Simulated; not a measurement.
# TiNbS4: the cost of one run

Method: DFT PBE, scalar-relativistic, plane waves, PAW.

1 further run of the same task is left out (it didn't finish).

### Step 1. Starting point

The structure is monoclinic, space group C2/m (No. 12). The conventional cell has a = 13.463 Å, b = 3.402 Å, c = 5.911 Å, α = 90.00°, β = 116.02°, γ = 90.00°. Ti (site symmetry 2/m) has 6 S at 2.43 to 2.44 Å as nearest neighbours. Nb (site symmetry 2/m) is surrounded by 6 S at 2.47 to 2.48 Å. S (site symmetry m) is surrounded by 1 Ti at 2.44 Å and 2 Nb at 2.48 Å. Around S (site symmetry m) lie 2 Ti at 2.43 Å and 1 Nb at 2.47 Å.

Structure file:

```
CELL_PARAMETERS angstrom
6.73132 -1.70093 0.00000
6.73132 1.70093 0.00000
-2.59350 0.00000 5.31199
ATOMIC_POSITIONS crystal
Ti 0.00000 0.00000 0.00000
Nb 0.50000 0.50000 0.50000
S 0.12333 0.12333 0.79557
S 0.37990 0.37990 0.71800
S 0.62010 0.62010 0.28200
S 0.87667 0.87667 0.20443
```

The start is a polymorph listed in a database, not an invented cell.

### Step 2. A first look at the guess

The input, input.yaml:

```yaml
crystal:
  lattice:
    - [6.73132038, -1.70093167, 0.0]
    - [6.73132038, 1.70093167, 0.0]
    - [-2.59350228, 0.0, 5.31198788]
  atoms:
    - { symbol: Ti, position: [0.0, 0.0, 0.0], spin: 1.0 }
    - { symbol: Nb, position: [0.5, 0.5, 0.5] }
    - { symbol: S, position: [0.12333163, 0.12333163, 0.79556882] }
    - { symbol: S, position: [0.37990081, 0.37990081, 0.71799797] }
    - { symbol: S, position: [0.62009919, 0.62009919, 0.28200203] }
    - { symbol: S, position: [0.87666837, 0.87666837, 0.20443118] }
basis:
  ecutwfc: 420
kpoints:
  mp_grid: { grid: [6, 6, 4] }
hamiltonian:
  xc: pbe
scf:
  occupations: { method: gaussian, width: 0.1 }
  lower_state_search: "off"
output:
  forces: true
  stress: true
  eigenvalues: true
  populations: true
magnetization:
  spin_polarized: true
```

On the command line:

```console
$ dft run input.yaml --threads 1 --pin off --max-ram 2560MiB --backend cpu --events-out ev --progress --plain --runs-dir out
```

**Question.** How long does this run take on 1 thread of Intel Xeon at 2.70GHz, shared host, and how much memory does it need?

About 59 s, with a peak of 0.58 GiB.
